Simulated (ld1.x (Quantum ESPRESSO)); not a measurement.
**Pseudopotential generation for germanium: ultrasoft, LDA (PZ)**

Task: generate the file, and judge it by its errors in other configurations, its logarithmic derivatives, its ghosts and its cutoff.

Method: ld1.x (Quantum ESPRESSO) 7.5, LDA (PZ), scalar-relativistic.

### 1 The design

The settings as typed:

```
element                 : germanium (Ge, Z = 32)
type                    : ultrasoft
frozen core             : [Ar]
valence charge          : 14
reference configuration : 3d10 4s1 4p3
partial waves           : 4s (bound): rcut 1.70, rcutus 2.05 bohr; 4s channel at -0.3 Ry: rcut 1.70, rcutus 2.05 bohr; 4p (bound): rcut 2.15, rcutus 2.30 bohr; 4p channel at 0.25 Ry: rcut 2.15, rcutus 2.30 bohr; 3d (bound): rcut 0.75, rcutus 0.90 bohr; 3d channel at -2 Ry: rcut 0.75, rcutus 0.90 bohr
local potential         : all-electron potential smoothed inside 0.85 bohr (lloc = -1)
core correction         : Bessel-smoothed model core, default radius (core density twice the valence density)
augmentation charge     : PSQ, inside the norm-conserving radii
```

An earlier all-electron run gives the scale for the radii.

All-electron outer shells of the reference configuration (LDA (PZ), scalar-relativistic, ld1.x):

| shell | level (eV) | outermost node (bohr) | outermost maximum (bohr) |
| --- | --- | --- | --- |
| 3s | -169.50 | 0.26 | 0.54 |
| 3p | -117.15 | 0.23 | 0.54 |
| 3d | -31.27 | – | 0.50 |
| 4s | -12.91 | 0.77 | 1.71 |
| 4p | -4.73 | 0.82 | 2.14 |

### 2 The generation run

Ge.in reads:

```
 &input
   title='Ge', zed=32., rel=1, dft='PZ', iswitch=3,
   config='[Ar] 3d10 4s1 4p3',
   nld=3, rlderiv=2.50, eminld=-4.0, emaxld=5.0, deld=0.02
 /
 &inputp
   pseudotype=3, tm=.true., lloc=-1, rcloc=0.85,
   nlcc=.true., new_core_ps=.true.,
   which_augfun='PSQ', rmatch_augfun_nc=.true.,
   file_pseudopw='Ge.UPF', file_wfcaegen='ae.wfc', file_wfcncgen='nc.wfc', file_beta='beta', file_chi='chi', file_wfcusgen='us.wfc'
 /
6
4S  1  0   1.00   0.00  1.70  2.05  0.0
4S  1  0   0.00  -0.30  1.70  2.05  0.0
4P  2  1   3.00   0.00  2.15  2.30  0.0
4P  2  1   0.00   0.25  2.15  2.30  0.0
3D  3  2  10.00   0.00  0.75  0.90  0.0
3D  3  2   0.00  -2.00  0.75  0.90  0.0
 &test
   configts(1)='3d10 4s1 4p3'
 /
```

The run is started by

```
$ ld1.x < Ge.in > Ge.out
```

What the program wrote to Ge.out (without the banner and most projector matrices):

```text
     Program LD1 v.7.5
     --------------------------- All-electron run ----------------------------

     Ge
     scalar relativistic calculation

     atomic number is 32.00
     dft =PZ   lsd =0 sic =0 latt =0  beta=0.20 tr2=1.0E-14
     Exchange-correlation= PZ
                           (   1   1   0   0   0   0   0)
     mesh =1207 r(mesh) = 100.41023 a.u. xmin = -7.00 dx = 0.01250
     1 Ry =  13.60569312 eV, c = 137.03599908

     n l     nl                  e(Ry)          e(Ha)          e(eV)
     1 0     1S 1( 2.00)      -804.2924      -402.1462    -10942.9561
     2 0     2S 1( 2.00)      -100.7796       -50.3898     -1371.1757
     2 1     2P 1( 6.00)       -88.1824       -44.0912     -1199.7825
     3 0     3S 1( 2.00)       -12.4583        -6.2292      -169.5045
     3 1     3P 1( 6.00)        -8.6100        -4.3050      -117.1448
     3 2     3D 1(10.00)        -2.2985        -1.1492       -31.2726
     4 0     4S 1( 1.00)        -0.9492        -0.4746       -12.9141
     4 1     4P 1( 3.00)        -0.3475        -0.1738        -4.7285

     final scf error:  6.8E-15 reached in  23 iterations

     Etot =   -4191.201276 Ry,   -2095.600638 Ha,  -57024.198376 eV

     Ekin =    4265.507983 Ry,    2132.753992 Ha,   58035.192632 eV
     Encl =  -10103.847500 Ry,   -5051.923750 Ha, -137469.848445 eV
     Eh   =    1800.042420 Ry,     900.021210 Ha,   24490.824776 eV
     Exc  =    -152.904179 Ry,     -76.452090 Ha,   -2080.367338 eV

     normalization and overlap integrals

     s(1S/1S) =  1.000000  <r> =   0.0471  <r2> =    0.0030  r(max) =   0.0309
     s(2S/2S) =  1.000000  <r> =   0.2104  <r2> =    0.0522  r(max) =   0.1754
     s(2P/2P) =  1.000000  <r> =   0.1839  <r2> =    0.0414  r(max) =   0.1418
     s(3S/3S) =  1.000000  <r> =   0.6254  <r2> =    0.4514  r(max) =   0.5402
     s(3P/3P) =  1.000000  <r> =   0.6477  <r2> =    0.4943  r(max) =   0.5402
     s(3D/3D) =  1.000000  <r> =   0.7349  <r2> =    0.6926  r(max) =   0.5012
     s(4S/4S) =  1.000000  <r> =   2.0721  <r2> =    4.9610  r(max) =   1.7062
     s(4P/4P) =  1.000000  <r> =   2.7686  <r2> =    9.1034  r(max) =   2.1367

     ------------------------ End of All-electron run ------------------------

     --------------------- Generating US pseudopotential ---------------------

      Generating local potential from pseudized AE potential:
      Matching radius rcloc =   0.8500

      Local pseudo, rcloc= 0.847 Estimated cut-off energy=    34.16 Ry

      Computing core charge for nlcc:

       r > 0.29 : true rho core
      Core charge pseudized with two Bessel functions
      Integrated core pseudo-charge :  14.89
      Wfc-us  4S rcutus= 2.032  Estimated cut-off energy=    11.35 Ry
      Wfc-us  4S rcutus= 2.032  Estimated cut-off energy=    12.78 Ry
      Wfc-us  4P rcutus= 2.303  Estimated cut-off energy=    14.27 Ry
      Wfc-us  4P rcutus= 2.303  Estimated cut-off energy=    15.58 Ry
      Wfc-us  3D rcutus= 0.891  Estimated cut-off energy=   145.45 Ry
      Wfc-us  3D rcutus= 0.891  Estimated cut-off energy=   146.94 Ry

     Q pseudized with Bessel functions
     Expected ecutrho=     761.0009 due to l1=  2   l2=  2

     ------------------- End of pseudopotential generation -------------------

     [... the all-electron block is printed once more ...]


     Computing logarithmic derivative in   2.49811
     Computing logarithmic derivative in   2.49811
     Computing the partial wave expansion
     R is outside the sphere for l=    0 j= 0.00
     R is outside the sphere for l=    0 j= 0.00
     R is outside the sphere for l=    1 j= 0.00
     R is outside the sphere for l=    1 j= 0.00
     R is outside the sphere for l=    2 j= 0.00
     R is outside the sphere for l=    2 j= 0.00

     ---------------------- Testing the pseudopotential ----------------------

     Ge
     scalar relativistic calculation

     atomic number is 32.00   valence charge is 14.00
     dft =PZ   lsd =0 sic =0 latt =0  beta=0.20 tr2=1.0E-14
     mesh =1207 r(mesh) = 100.41023 xmin = -7.00 dx = 0.01250

     n l     nl             e AE (Ry)        e PS (Ry)    De AE-PS (Ry)
     3 2     3D   1(10.00)       -2.29850       -2.29852        0.00003
     1 0     4S   1( 1.00)       -0.94917       -0.94917        0.00000
     2 1     4P   1( 3.00)       -0.34754       -0.34754        0.00000

     eps = 4.8E-16  iter =  6

     Etot =   -4191.201276 Ry,   -2095.600638 Ha,  -57024.198376 eV
     Etotps =  -251.859141 Ry,    -125.929570 Ha,   -3426.718177 eV

     Ekin =     133.015098 Ry,      66.507549 Ha,    1809.762609 eV
     Encl =    -507.335578 Ry,    -253.667789 Ha,   -6902.652180 eV
     Ehrt =     167.394954 Ry,      83.697477 Ha,    2277.524381 eV
     Ecxc =     -97.087480 Ry,     -48.543740 Ha,   -1320.942457 eV
     (Ecc =     -63.063860 Ry,     -31.531930 Ha,    -858.027533 eV)
     Epseu=      52.153864 Ry,      26.076932 Ha,     709.589470 eV

     ---------------------- End of pseudopotential test ----------------------
```

It took 2.4 s on 1 thread, shared host. This counts the later configuration tests of the new file too.

Partial waves on a coarse radial grid (AE all-electron, PS pseudo):

```tsv
r (bohr)	4p AE	4p PS	4s AE	4s PS
0.115	0.1574	0.0068	0.1972	0.0965
0.230	-0.0102	0.0267	0.0580	0.1913
0.345	-0.1975	0.0587	-0.2458	0.2827
0.460	-0.2629	0.1012	-0.3590	0.3691
0.575	-0.2258	0.1518	-0.2923	0.4492
0.690	-0.1318	0.2082	-0.1303	0.5217
0.805	-0.0154	0.2676	0.0614	0.5860
0.920	0.1036	0.3274	0.2458	0.6413
1.035	0.2146	0.3852	0.4053	0.6873
1.150	0.3126	0.4390	0.5334	0.7239
1.265	0.3959	0.4872	0.6302	0.7513
1.380	0.4647	0.5288	0.6983	0.7698
1.495	0.5196	0.5631	0.7414	0.7798
1.610	0.5622	0.5903	0.7640	0.7819
1.725	0.5937	0.6107	0.7699	0.7765
1.840	0.6157	0.6248	0.7625	0.7641
1.955	0.6294	0.6335	0.7451	0.7452
2.070	0.6361	0.6374	0.7201	0.7201
2.185	0.6369	0.6371	0.6897	0.6897
2.300	0.6329	0.6329	0.6557	0.6557
2.415	0.6248	0.6248	0.6195	0.6195
2.530	0.6135	0.6135	0.5821	0.5821
2.645	0.5996	0.5996	0.5445	0.5445
2.760	0.5836	0.5836	0.5073	0.5073
2.875	0.5661	0.5661	0.4710	0.4710
2.990	0.5474	0.5474	0.4360	0.4360
```

### 3 Transferability test

Ge.test.in reads:

```
 &input
   title='Ge', zed=32., rel=1, dft='PZ', iswitch=2,
   config='[Ar] 3d10 4s1 4p3'
 /
 &test
   file_pseudo='Ge.UPF', nconf=10,
   configts(1)='3d10 4s1 4p3',
   configts(2)='3d10 4s2 4p2',
   configts(3)='3d10 4s2 4p1',
   configts(4)='3d10 4s2 4p0',
   configts(5)='3d10 4s0 4p4',
   configts(6)='3d9 4s2 4p2',
   configts(7)='3d10 4s2 4p2.3',
   configts(8)='3d9 4s2 4p3',
   configts(9)='3d10 4s1 4p3', lsdts(9)=1,
   configts(10)='3d10 4s2 4p2', lsdts(10)=1
 /
```

The run is started by

```
$ ld1.x < Ge.test.in > Ge.test.out
```

Ge.test.out, the pseudopotential blocks:

```text
     ---------------------- Testing the pseudopotential ----------------------

     Ge
     scalar relativistic calculation

     atomic number is 32.00   valence charge is 14.00
     dft =PZ   lsd =0 sic =0 latt =0  beta=0.20 tr2=1.0E-14
     mesh =1207 r(mesh) = 100.41023 xmin = -7.00 dx = 0.01250

     n l     nl             e AE (Ry)        e PS (Ry)    De AE-PS (Ry)
     3 2     3D   1(10.00)       -2.29850       -2.29852        0.00003
     1 0     4S   1( 1.00)       -0.94917       -0.94917        0.00000
     2 1     4P   1( 3.00)       -0.34754       -0.34754        0.00000

     eps = 4.8E-16  iter =  6

     Etot =   -4191.201276 Ry,   -2095.600638 Ha,  -57024.198376 eV
     Etotps =  -251.859141 Ry,    -125.929570 Ha,   -3426.718177 eV

     Ekin =     133.015098 Ry,      66.507549 Ha,    1809.762609 eV
     Encl =    -507.335578 Ry,    -253.667789 Ha,   -6902.652180 eV
     Ehrt =     167.394954 Ry,      83.697477 Ha,    2277.524381 eV
     Ecxc =     -97.087480 Ry,     -48.543740 Ha,   -1320.942457 eV
     (Ecc =     -63.063860 Ry,     -31.531930 Ha,    -858.027533 eV)
     Epseu=      52.153864 Ry,      26.076932 Ha,     709.589470 eV

     ---------------------- End of pseudopotential test ----------------------

     ---------------------- Testing the pseudopotential ----------------------

     Ge
     [...]
     n l     nl             e AE (Ry)        e PS (Ry)    De AE-PS (Ry)
     3 2     3D   1(10.00)       -2.17214       -2.17428        0.00214
     1 0     4S   1( 2.00)       -0.87825       -0.87846        0.00021
     2 1     4P   1( 2.00)       -0.29784       -0.29772       -0.00013

     eps = 6.1E-15  iter = 11

     Etot =   -4191.792465 Ry,   -2095.896232 Ha,  -57032.241908 eV
     Etotps =  -252.450562 Ry,    -126.225281 Ha,   -3434.764876 eV
     dEtot_ae =      -0.591189 Ry
     dEtot_ps =      -0.591421 Ry,   Delta E=       0.000233 Ry

     [...]
     ---------------------- End of pseudopotential test ----------------------

     ---------------------- Testing the pseudopotential ----------------------

     Ge
     [...]
     n l     nl             e AE (Ry)        e PS (Ry)    De AE-PS (Ry)
     3 2     3D   1(10.00)       -2.83786       -2.84143        0.00357
     1 0     4S   1( 2.00)       -1.48072       -1.48137        0.00066
     2 1     4P   1( 1.00)       -0.84337       -0.84351        0.00015

     eps = 9.5E-15  iter = 13

     Etot =   -4191.231204 Ry,   -2095.615602 Ha,  -57024.605573 eV
     Etotps =  -251.889270 Ry,    -125.944635 Ha,   -3427.128110 eV
     dEtot_ae =      -0.029928 Ry
     dEtot_ps =      -0.030130 Ry,   Delta E=       0.000201 Ry

     [...]
     ---------------------- End of pseudopotential test ----------------------

     ---------------------- Testing the pseudopotential ----------------------

     Ge
     [...]
     n l     nl             e AE (Ry)        e PS (Ry)    De AE-PS (Ry)
     3 2     3D   1(10.00)       -3.64131       -3.64428        0.00297
     1 0     4S   1( 2.00)       -2.17815       -2.18013        0.00198
     2 1     4P   1( 0.00)       -1.47900       -1.48033        0.00133

     eps = 6.1E-15  iter = 14

     Etot =   -4190.076128 Ry,   -2095.038064 Ha,  -57008.889960 eV
     Etotps =  -250.733361 Ry,    -125.366680 Ha,   -3411.401164 eV
     dEtot_ae =       1.125148 Ry
     dEtot_ps =       1.125780 Ry,   Delta E=      -0.000632 Ry

     [...]
     ---------------------- End of pseudopotential test ----------------------

     ---------------------- Testing the pseudopotential ----------------------

     Ge
     [...]
     n l     nl             e AE (Ry)        e PS (Ry)    De AE-PS (Ry)
     3 2     3D   1(10.00)       -2.41564       -2.41392       -0.00172
     1 0     4S   1( 0.00)       -1.01284       -1.01263       -0.00021
     2 1     4P   1( 4.00)       -0.39230       -0.39244        0.00013

     eps = 2.5E-15  iter = 10

     Etot =   -4190.590064 Ry,   -2095.295032 Ha,  -57015.882418 eV
     Etotps =  -251.248046 Ry,    -125.624023 Ha,   -3418.403810 eV
     dEtot_ae =       0.611212 Ry
     dEtot_ps =       0.611095 Ry,   Delta E=       0.000117 Ry

     [...]
     ---------------------- End of pseudopotential test ----------------------
```

5 tests gave no usable energy difference (3d9 4s2 4p2; 3d10 4s2 4p2.3; 3d9 4s2 4p3); the test run stopped with "negative rho".

The tests as a table, with energies relative to 3d10 4s1 4p3.

| valence configuration | charge | ΔE all-electron (eV) | error AE − PS (meV) |
| --- | --- | --- | --- |
| 3d10 4s2 4p2 | 0 | -8.044 | +3.2 |
| 3d10 4s2 4p1 | +1 | -0.407 | +2.7 |
| 3d10 4s2 4p0 | +2 | 15.308 | -8.6 |
| 3d10 4s0 4p4 | 0 | 8.316 | +1.6 |

### 4 Does it scatter like the atom?

Taken from the files of the generation run. The phase is arctan(r·u′/u) with u = r·R, unwrapped, with energies in Ry. A pole is an energy at which the radial function vanishes at the test radius. The pseudo phase is shifted by a multiple of π to meet the all-electron one at the reference energy. Levels narrower than the energy grid can be missing from the poles. Left out: s, where the overlap operator is not positive , so their phases aren't trusted. The last column is the largest difference on the grid between −1 and +1 Ry.

| channel | radius (bohr) | reference (Ry) | poles AE | poles PS | window around the reference with phases within 0.05 rad (Ry) | largest difference near zero (rad) |
| --- | --- | --- | --- | --- | --- | --- |
| p | 2.50 | -0.35 | 1.30 | 1.31 | below 4.0 | 0.000 |
| d | 2.50 | -2.30 | -2.27, 3.41 | -2.27, 3.40 | the whole range | 0.004 |

Phases (rad) along the scan:

```tsv
E (Ry)	d AE	d PS	p AE	p PS
-4.00	1.370	1.370	1.347	1.347
-3.52	1.355	1.355	1.328	1.327
-3.04	1.335	1.335	1.302	1.302
-2.56	1.287	1.287	1.267	1.266
-2.08	-1.785	-1.785	1.214	1.213
-1.60	-1.846	-1.846	1.123	1.123
-1.12	-1.893	-1.893	0.933	0.932
-0.64	-1.958	-1.959	0.363	0.363
-0.16	-2.066	-2.066	-0.805	-0.805
0.32	-2.281	-2.282	-1.296	-1.296
0.80	-2.829	-2.833	-1.473	-1.473
1.28	-3.797	-3.803	-1.567	-1.566
1.76	-4.306	-4.309	-1.632	-1.630
2.24	-4.511	-4.513	-1.689	-1.685
2.72	-4.618	-4.620	-1.747	-1.740
3.20	-4.688	-4.689	-1.820	-1.806
3.68	-4.741	-4.742	-1.929	-1.900
4.16	-4.789	-4.790	-2.138	-2.062
4.64	-4.838	-4.839	-2.667	-2.425
```

### 5 Plane-wave convergence, by spherical Bessel functions

A separate test, outside the generator: the pseudo-atom's Hamiltonian at the reference potential is diagonalised in spherical Bessel functions j_l(qr) that vanish at 20 bohr, with q² up to the cutoff.

No cutoffs are read. The overlap operator is not positive in s (lowest eigenvalue -0.029), so the test is not defined there. The ghost test is not conclusive.

### 6 Summary of results

| quantity | value |
| --- | --- |
| cutoffs | not determined |
| bound ghosts | not determined |
| largest test error (AE − PS) | -8.6 meV, for 3d10 4s2 4p0 (5 tests unsolved) |
| largest phase difference near zero energy, channels read | 0.004 rad |
| lowest eigenvalue of the overlap (Bessel basis) | -0.029 (s) |
| density cutoff estimated by the generator | 761 Ry |

In words: The overlap operator is not positive definite in s, so a plane-wave run would break down once the basis is large enough. The worst unpolarised test, 3d10 4s2 4p0, is off by 8.6 meV on 15.3 eV; by total energies transferability rates as good where solved. The test run broke off, so later configurations gave nothing; the verdict rests on few tests. No cutoffs are read. Ghosts could not be judged. Near zero energy the phases of the channels with partial waves that could be evaluated agree within 0.004 rad. All of this concerns the isolated atom, not yet a solid.
